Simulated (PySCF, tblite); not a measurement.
# CH6BrGeSi radical: geometry, infrared bands and EPR parameters

What infrared bands and EPR parameters should CH6BrGeSi radical (`[GeH3][CH2][SiH]Br`) show?

The runs use tblite 0.8.0 and PySCF 2.14.0, with density-fitted response routines of our own; the level of theory stands in each step. All values are computed, except where a source is named. Atoms are numbered from 0 throughout.

## Step 1: Starting geometry

10 atoms, charge 0, multiplicity 2; geometry from: force field or distance geometry start.

Bonds of the start (Å): Ge0–C1 1.95, C1–Si2 1.88, Si2–Br3 2.26, Ge0–H4 1.56, Ge0–H5 1.54, Ge0–H6 1.55, C1–H7 1.09, C1–H8 1.11, Si2–H9 1.47.

## Step 2: Relaxing the molecule with GFN2-xTB

The job: settings as JSON, then the geometry in Å.

```
{"job": {"kind": "relax", "xc": "GFN2-xTB", "basis": "xTB"}, "charge": 0, "multiplicity": 2}
Ge    -1.156600    -0.545400     0.258600
C     -0.028900     0.974700    -0.190600
Si     1.779400     0.453100    -0.089800
Br     2.225900    -1.049900    -1.711200
H     -2.649800    -0.098000     0.221300
H     -0.825100    -1.051400     1.679900
H     -0.936400    -1.678000    -0.770800
H     -0.252000     1.330900    -1.200800
H     -0.201700     1.785600     0.546100
H      2.054100    -0.117000     1.234800
```

Command:

```
> OMP_NUM_THREADS=1 python probes_run.py task.json out
```

This one command runs all jobs of the session in turn.

Log:

```text
step      E/eV     max force
  0    -351.18624    0.953
  1    -351.22237    0.551
  2    -351.25603    0.491
  3    -351.26526    0.415
  4    -351.27467    0.326
  5    -351.27870    0.231
  6    -351.28201    0.263
  7    -351.28476    0.188
  8    -351.28770    0.209
  9    -351.28978    0.142
 10    -351.29089    0.112
 11    -351.29146    0.095
 12    -351.29195    0.069
 13    -351.29238    0.071
 14    -351.29269    0.050
 15    -351.29286    0.034
 16    -351.29296    0.031
 17    -351.29305    0.029
 18    -351.29314    0.031
 19    -351.29324    0.030
 20    -351.29331    0.029
 21    -351.29336    0.023
 22    -351.29339    0.016
 23    -351.29341    0.014
 24    -351.29343    0.019
 25    -351.29346    0.022
 26    -351.29350    0.025
 27    -351.29353    0.020
 28    -351.29355    0.010
 29    -351.29356    0.012
 30    -351.29358    0.015
 31    -351.29360    0.019
 32    -351.29363    0.021
 33    -351.29366    0.013
 34    -351.29367    0.007
```

Relaxation path: (not every step is listed)

```
step  energy from step 0 (eV)  largest force (eV/Å)
   0                   0.0000                0.9528
   1                  -0.0361                0.5513
   2                  -0.0698                0.4908
   3                  -0.0790                0.4150
   4                  -0.0884                0.3261
   5                  -0.0925                0.2311
   6                  -0.0958                0.2632
   7                  -0.0985                0.1877
   8                  -0.1015                0.2090
  10                  -0.1046                0.1121
  12                  -0.1057                0.0695
  14                  -0.1064                0.0497
  16                  -0.1067                0.0311
  18                  -0.1069                0.0311
  20                  -0.1071                0.0285
  22                  -0.1071                0.0164
  24                  -0.1072                0.0186
  26                  -0.1073                0.0249
  28                  -0.1073                0.0102
  29                  -0.1073                0.0119
  30                  -0.1073                0.0149
  31                  -0.1074                0.0189
  32                  -0.1074                0.0209
  33                  -0.1074                0.0125
  34                  -0.1074                0.0073
```

Distances of close pairs at the start and the end, largest changes first:

```
   bond  before (Å)  after (Å)  change (Å)
 Ge0–H4       1.559      1.496      -0.063
 Ge0–H6       1.546      1.492      -0.054
 Ge0–H5       1.545      1.498      -0.047
 Ge0–C1       1.945      1.974      +0.029
  C1–H8       1.109      1.090      -0.019
 C1–Si2       1.885      1.895      +0.011
Si2–Br3       2.256      2.247      -0.009
 Si2–H9       1.468      1.464      -0.004
```

The end geometry stands in the next job.

## Step 3: Infrared spectrum with GFN2-xTB

The job: settings as JSON, then the geometry in Å.

```
{"job": {"kind": "ir", "xc": "GFN2-xTB", "basis": "xTB"}, "charge": 0, "multiplicity": 2}
Ge    -1.184937    -0.550264     0.247232
C     -0.022937     0.984847    -0.188165
Si     1.804954     0.498630    -0.065381
Br     2.233381    -1.036580    -1.648643
H     -2.622573    -0.134939     0.232660
H     -0.863967    -1.055227     1.620334
H     -0.997177    -1.671370    -0.718873
H     -0.257211     1.343685    -1.191126
H     -0.233901     1.800963     0.503131
H      2.153250    -0.175089     1.186304
```

Log:

```text
mode    cm-1     km/mol
  1      28.2      2.05
  2      87.6      1.46
  3     123.8      0.85
  4     173.5      6.92
  5     373.1     11.33
  6     450.6     24.75
  7     475.1     35.66
  8     501.3     10.88
  9     591.6     78.28
 10     604.7    106.41
 11     703.6    257.89
 12     744.8    275.95
 13     792.2    233.43
 14     856.1     68.59
 15     858.1    135.55
 16     995.8      1.96
 17    1099.3     64.39
 18    1425.3      1.19
 19    1976.0    147.66
 20    2057.1    448.45
 21    2090.1    416.95
 22    2225.1    313.35
 23    2960.4     32.34
 24    2969.1      7.00
```

The strongest bands and the atoms that carry them (share of the mass-weighted mode):

```
cm⁻¹  km/mol                               atoms
 704   257.9           C1 27 %, H7 22 %, H8 22 %
 745   275.9                   C1 40 %, Si2 22 %
 792   233.4  H5 27 %, H6 26 %, H4 24 %, C1 14 %
 858   135.6           H6 46 %, H5 36 %, H4 15 %
1976   147.7           H5 41 %, H4 41 %, H6 17 %
2057   448.4                    H4 49 %, H5 49 %
2090   416.9                             H6 82 %
2225   313.4                             H9 96 %
```

## Step 4: g tensor and hyperfine couplings: B3LYP/def2-TZVP-core+pcH-1

The job, as its differences from that of step 3:

```diff
@@ -1,2 +1,2 @@
-{"job": {"kind": "ir", "xc": "GFN2-xTB", "basis": "xTB"}, "charge": 0, "multiplicity": 2}
+{"job": {"kind": "epr", "basis": "pcH-1"}, "charge": 0, "multiplicity": 2}
 Ge    -1.184937    -0.550264     0.247232
```

With the program's defaults for keys left out, this is: UKS B3LYP, def2-TZVP-core on Br Ge, pcH-1 on C H Si, non-relativistic, mean-field spin-orbit, GIAO.

Log:

```text
UKS, coarse grid
  cycle   1  E = -4982.37826629  |g| = 2.04e+00
  cycle   2  E = -4982.34389700  |g| = 9.97e-01
  cycle   3  E = -4982.42356722  |g| = 5.65e-01
  cycle   4  E = -4982.48944785  |g| = 8.73e-02
  cycle   5  E = -4982.49230665  |g| = 2.61e-02
  cycle   6  E = -4982.49262882  |g| = 6.26e-03
  cycle   7  E = -4982.49263574  |g| = 1.58e-03
  cycle   8  E = -4982.49263728  |g| = 8.70e-04
UKS, final grid
  cycle   1  E = -4982.49266178  |g| = 2.03e-04
  cycle   2  E = -4982.49266178  |g| = 1.47e-04
  cycle   3  E = -4982.49266179  |g| = 6.18e-05
  cycle   4  E = -4982.49266179  |g| = 1.52e-05
E = -4982.49266179 Eh   <S^2> = 0.7515 (exact 0.7500)
g shifts (ppm)      1          2          3
  rmc          -167       -167       -167
  gc             13         91         77
  oz_so        -861      11379      32498
  total       -1014      11303      32409
hyperfine (MHz)  atom isotope    a_iso     a_fc   dipolar eigenvalues
    0  73Ge     -17.38     -17.57     -3.81      1.68      2.13
    1   13C      32.24      32.05     -7.04     -6.92     13.96
    2  29Si    -615.80    -614.74   -153.07     75.28     77.79
    3  79Br      55.19      52.19    -93.57    -81.80    175.38
    4    1H      30.14      30.14     -1.02     -0.23      1.25
    5    1H      -1.18      -1.19     -1.65     -0.61      2.26
    6    1H      -1.02      -1.02     -1.48     -0.38      1.86
    7    1H      -0.10      -0.18     -5.12     -2.16      7.28
    8    1H      -0.44      -0.46     -5.23     -2.11      7.34
    9    1H     106.12     105.96     -7.60      0.18      7.42
```

Wall time 4.4 min (1 thread of Arm Neoverse V2, shared host); peak memory 1.5 GiB.

Principal g values 2.00131, 2.01362, 2.03473; g(iso) = 2.01655, against 2.00232 for a free electron.

Mean a(iso) over the nuclei that a row names, and the largest dipolar term of the row (other rows stand at the frozen geometry):

```
    nuclei  isotope  a(iso) (MHz)  a(iso) (G, at g = 2.0023)  largest dipolar term (MHz)
       Si2     29Si        -615.8                     -219.7                      -153.1
        H9       1H         106.1                       37.9                        -7.6
       Br3     79Br          55.2                       19.7                       175.4
        C1      13C          32.2                       11.5                        14.0
       Ge0     73Ge         -17.4                       -6.2                        -3.8
H4, H5, H6       1H           9.3                        3.3                         2.3
    H7, H8       1H          -0.3                       -0.1                         7.3
```

Mulliken spin populations:

```
atom  value (e)
 Ge0       0.03
  C1       0.03
 Si2       0.83
 Br3       0.07
  H4       0.02
  H5       0.00
  H6       0.00
  H7       0.00
  H8       0.00
  H9       0.04
```

In first order the couplings over 0.8 MHz of 1H, 79Br give 32 distinct lines over 106.9 G, if the averaged nuclei exchange fast; the same motion can average rows kept apart here too.

Orbitals, density, ELF and potential are computed afterwards from the orbital file.

ELF in a plane through or near 4 of the atoms.

Ten even steps from ' ' (0.00) to '@' (1.00):
```
                                                        
                                                        
                                                        
            ......      ..--====..                      
        ::++####==..    --%%@@%%==..                    
      ::##%%@@@@%%==....**@@@@@@**..                    
      ++@@@@@@@@@@##====**@@@@%%++..      ::::          
      **@@@@@@@@%%++##%%**==++##==..  ::**%%%%**        
      --##%%@@--::**..%%%%--++%%++--==@@@@@@@@@@++      
        ::++**..==%%..++%%##%%++..::::@@@@@@@@@@##      
          ::==--..  ..--====++..****==**@@@@@@@@**      
        ..::==****++--::  ..::::**====--%%@@@@%%--      
      ::++********++--..    ::==::::::::::::::..        
      --++**######++--..    --**##**==..                
      ::==**######++--..    ::**##**--..                
        ::==++++++==::      ..==++==::                  
          ..::::::::          ......                    
                                                        
                                                        
                                                        
```
The map spans 10.5 Å across and 8.9 Å up, centred on the molecule. Atoms in the plane (x, y in Å): Ge0 (1.3, -0.4), C1 (-0.1, 1.0), Si2 (-1.8, 0.4), H4 (2.6, 0.1).

On the surface of density 0.002 e/bohr³ the electrostatic potential runs from -0.50 V near Br3 to 1.27 V near H8.

The spin density lies nearest to Si2 65 %; Br3 11 %; H9 10 %.

## Step 5: Results

```
                                                                  quantity                    value
                                 strongest single infrared mode (GFN2-xTB)    2057 cm⁻¹, 448 km/mol
                                              zero-point energy (GFN2-xTB)            36.0 kcal/mol
                                                            g(iso) (B3LYP)                  2.01655
                                                                      ⟨S²⟩       0.752 (exact 0.75)
                                        largest a(iso) (averaged by class)  29Si on Si2, -615.8 MHz
potential on the surface of density 0.002 e/bohr³, 1st and 99th percentile       -0.50 V and 1.27 V
```

What this shows: The optimisation took 34 steps and gained 0.107 eV; among the close pairs (by a distance rule), Ge0–H4 changed most, from 1.559 to 1.496 Å. All 24 modes are real, so the xTB geometry is a minimum. The strongest single mode, at 2057 cm⁻¹, moves mainly H4 and H5. GFN2-xTB is a fitted tight-binding method: band positions and strengths are rough. Its intensities can rank the bands wrongly. Si2 carries the largest spin population, 0.83 e. The isotropic g lies 14.2 ppt above the free-electron value. The hyperfine terms hold no scalar relativity, which the heavier nuclei need. These values are for one conformer; the search (at its own cheap level) found 2 more, at 0.05, 0.53 kcal/mol, and measured spectra average over such forms.
